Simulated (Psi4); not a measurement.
# CH6In− ([InMeH3]-): PBE0/def2-SVP (core potential)

Aim: the energy change on altering one bond length of CH6In− ([InMeH3]-) at PBE0/def2-SVP (core potential), from 2 runs. 

The calculation is run with Psi4 1.11.

9 further runs of the same task are left out: 6 that didn't finish, 3 set aside as unsound or not needed.

### Step 1. Starting point

CH6In− has 8 atoms, charge -1, and is taken as a singlet. As SMILES, `[H][In-]([H])([H])[CH3]`. Geometry: a GFN1-xTB relaxation, a rough one for these elements and not checked as a minimum.

Bond lengths: In1–C2 2.289 Å, C2–H3 1.100 Å, C2–H4 1.100 Å, C2–H5 1.100 Å, In1–H6 1.764 Å, In1–H7 1.763 Å, In1–H8 1.764 Å. Some angles: In1–C2–H3 113.3°, In1–C2–H4 113.3°, In1–C2–H5 113.4°, C2–In1–H6 109.2°, C2–In1–H7 109.3°, C2–In1–H8 109.2°, H3–C2–H4 105.4°, H3–C2–H5 105.4°, H4–C2–H5 105.4°, H6–In1–H7 109.7°.

### Step 2. Energy and forces at PBE0/def2-SVP (core potential)

job.py reads:

```python
import psi4

psi4.set_memory('1600 MB')
psi4.set_num_threads(1)
psi4.core.set_output_file('ch6in.out', False)

m = psi4.geometry("""
-1 1
In    -0.00255113     0.00763449    -2.06031170
C      0.00359048    -0.00873053     2.26527140
H     -1.90149912     0.09480756     3.09021244
H      1.04921374     1.58689751     3.09081715
H      0.86660950    -1.71494536     3.08246456
H      3.14365389    -0.02643727    -3.15920634
H     -1.54477552     2.75450259    -3.14750894
H     -1.61422295    -2.69371010    -3.16173857
units bohr
symmetry c1
no_reorient
no_com
""")

options = {'basis': 'def2-SVP', 'reference': 'rks', 'puream': True, 'e_convergence': 1e-09, 'd_convergence': 1e-08, 'scf_type': 'pk', 'dft_radial_points': 99, 'dft_spherical_points': 590}
psi4.set_options(options)

E, wfn = psi4.gradient('pbe0', return_wfn=True)
psi4.oeprop(wfn, 'DIPOLE', 'LOWDIN_CHARGES', 'QUADRUPOLE')
print('gradient / Eh bohr^-1')
print(E.np.round(6))
print(f'energy = {wfn.energy():.10f} Eh')
```

Run with:

```
$ python job.py
```

ch6in.out:

```text
[...]
    !!!  WARNING: ECP capability is in beta. Please check occupations closely.  !!!
[...]
  Running in c1 symmetry.
[...]
  Nuclear repulsion =   73.746356936324062
[...]
  Multiplicity = 1
[...]
  Nalpha       = 17
  Nbeta        = 17
[...]
    Number of basis functions: 70
[...]
   @RKS iter   1:  -231.40483621183748   -1.04666e+00   1.06986e-02 DIIS/ADIIS
[...]
   @RKS iter  10:  -231.74260887535507   -2.04636e-12   4.46816e-09 DIIS
[...]
    Orbital Energies [Eh]
    ---------------------
    Doubly Occupied:
       1A    -10.030600     2A     -4.473985     3A     -2.868052
       4A     -2.868043     5A     -2.867365     6A     -0.545559
       7A     -0.543094     8A     -0.543082     9A     -0.535440
      10A     -0.535423    11A     -0.489353    12A     -0.225045
      13A     -0.210519    14A     -0.210456    15A     -0.076453
      16A     -0.076316    17A     -0.068747
[...]
  @RKS Final Energy:  -231.74260887535507
   => Energetics <=
    Nuclear Repulsion Energy =             73.7463569363240623
    One-Electron Energy =                -543.5334061586805774
    Two-Electron Energy =                 256.6950348589761575
    DFT Exchange-Correlation Energy =     -18.6505945119747061
    Empirical Dispersion Energy =           0.0000000000000000
    VV10 Nonlocal Energy =                  0.0000000000000000
    Total Energy =                       -231.7426088753550744
[...]
  -Total Gradient:
     Atom            X                  Y                   Z
    ------   -----------------  -----------------  -----------------
       1       -0.000011076471     0.000124714887    -0.012996920407
       2       -0.000101927733     0.000087316220     0.003009634957
       3        0.005061555519    -0.000253949900     0.001776158656
       4       -0.002739466651    -0.004247380340     0.001771008148
       5       -0.002190039662     0.004311619074     0.001960379892
       6       -0.005782977229     0.000100396848     0.001514751618
       7        0.002827991462    -0.005118035922     0.001440751670
       8        0.002936197015     0.004994979406     0.001523725289
[...]
 Multipole Moments:
 ------------------------------------------------------------------------------------
     Multipole            Electronic (a.u.)      Nuclear  (a.u.)        Total (a.u.)
 ------------------------------------------------------------------------------------
 L = 1.  Multiply by 2.5417464519 to convert [e a0] to [Debye]
 Dipole X            :          0.0360865           -0.0330513            0.0030352
 Dipole Y            :         -0.1147847            0.1090560           -0.0057286
 Dipole Z            :         31.7287273          -29.8798770            1.8488503
 Magnitude           :                                                    1.8488617
 L = 2.  Multiply by 1.3450342976 to convert [e a0^2] to [Debye ang]
 Quadrupole XX       :        -52.4208689           20.3423813          -32.0784876
 Quadrupole XY       :         -0.0108719            0.0079840           -0.0028879
[...]
```

On the terminal:

```text
gradient / Eh bohr^-1
[[-1.1000e-05  1.2500e-04 -1.2997e-02]
 [-1.0200e-04  8.7000e-05  3.0100e-03]
 [ 5.0620e-03 -2.5400e-04  1.7760e-03]
 [-2.7390e-03 -4.2470e-03  1.7710e-03]
 [-2.1900e-03  4.3120e-03  1.9600e-03]
 [-5.7830e-03  1.0000e-04  1.5150e-03]
 [ 2.8280e-03 -5.1180e-03  1.4410e-03]
 [ 2.9360e-03  4.9950e-03  1.5240e-03]]
energy = -231.7426088754 Eh
```

Run time: 13 s. Hardware: 1 thread of Intel Xeon 6975P-C (Granite Rapids), shared host; peak memory 1.1 GiB.

### Step 3. The distorted shape: the energy at PBE0/def2-SVP (core potential)

ch6in.dat reads:

```
memory 1600 mb

molecule mol {
  -1 1
  In
  C 1 2.9757
  H 2 1.099952 1 113.2896
  H 2 1.099987 3 105.37758 1 124.3568
  H 2 1.100355 3 105.3844 4 111.14556
  H 1 1.763624 2 109.16821 3 177.49336
  H 1 1.763498 6 109.73874 2 119.73048
  H 1 1.763668 7 109.6625 6 -120.72745
  symmetry c1
}

set {
  basis def2-SVP
  puream true
  e_convergence 1e-09
  d_convergence 1e-08
  scf_type pk
  dft_radial_points 99
  dft_spherical_points 590
}

e_tot, wfn = energy("pbe0", return_wfn=True)
```

Run with:

```
$ psi4 -i ch6in.dat -o ch6in.out -n 1
```

ch6in.out:

```text
[...]
    !!!  WARNING: ECP capability is in beta. Please check occupations closely.  !!!
[...]
  Running in c1 symmetry.
[...]
  Nuclear repulsion =   64.301703959839884
[...]
  Multiplicity = 1
[...]
  Nalpha       = 17
  Nbeta        = 17
[...]
    Number of basis functions: 70
[...]
   @RKS iter   1:  -231.37307312781326   -1.15140e+00   1.04282e-02 ADIIS/DIIS
[...]
   @RKS iter  10:  -231.70329079205681   -1.37135e-10   7.76961e-09 DIIS
[...]
    Orbital Energies [Eh]
    ---------------------
    Doubly Occupied:
       1A    -10.033156     2A     -4.501983     3A     -2.897282
       4A     -2.895007     5A     -2.894999     6A     -0.569615
       7A     -0.569605     8A     -0.565497     9A     -0.562460
      10A     -0.562443    11A     -0.481198    12A     -0.236667
      13A     -0.199933    14A     -0.199873    15A     -0.096248
      16A     -0.096098    17A     -0.037696
[...]
  @RKS Final Energy:  -231.70329079205681
   => Energetics <=
    Nuclear Repulsion Energy =             64.3017039598398839
    One-Electron Energy =                -524.1355747021967773
    Two-Electron Energy =                 246.7279837509739764
    DFT Exchange-Correlation Energy =     -18.5974038006738773
    Empirical Dispersion Energy =           0.0000000000000000
    VV10 Nonlocal Energy =                  0.0000000000000000
    Total Energy =                       -231.7032907920568050
[...]
 Multipole Moments:
 ------------------------------------------------------------------------------------
     Multipole            Electronic (a.u.)      Nuclear  (a.u.)        Total (a.u.)
 ------------------------------------------------------------------------------------
 L = 1.  Multiply by 2.5417464519 to convert [e a0] to [Debye]
 Dipole X            :         -0.0001129           -0.0008508           -0.0009636
 Dipole Y            :          0.0030473           -0.0022809            0.0007664
 Dipole Z            :        -29.6522823           29.0253851           -0.6268973
 Magnitude           :                                                    0.6268985
[...]
```

Run time: 8.7 s. Hardware: 1 thread of Intel Xeon 6975P-C (Granite Rapids), shared host; peak memory 1 GiB.

### Step 4. Summary of results

At PBE0/def2-SVP (core potential):

| quantity | value |
| --- | --- |
| first shape: total energy | -231.74261 Eh |
| first shape: HOMO energy | -1.87 eV |
| first shape: LUMO energy | 5.43 eV |
| first shape: HOMO–LUMO gap (to an unbound level, set by the basis) | 7.30 eV |
| first shape: largest force on an atom | 0.668 eV/Å |
| distorted shape: total energy | -231.70329 Eh |
| distorted shape: HOMO energy | -1.03 eV |
| distorted shape: LUMO energy | 4.34 eV |
| distorted shape: HOMO–LUMO gap (to an unbound level, set by the basis) | 5.36 eV |
| energy change with the In1–C2 bond stretched from 2.289 to 2.976 Å | 1.070 eV |

What this shows: With the In1–C2 bond stretched from 2.289 to 2.976 Å the energy rises by 1.07 eV (25 kcal/mol). The first shape isn't relaxed at this level, so the change isn't measured from a minimum. The largest force (first shape) is 0.67 eV/Å: the shape isn't a stationary point for this species at this level.
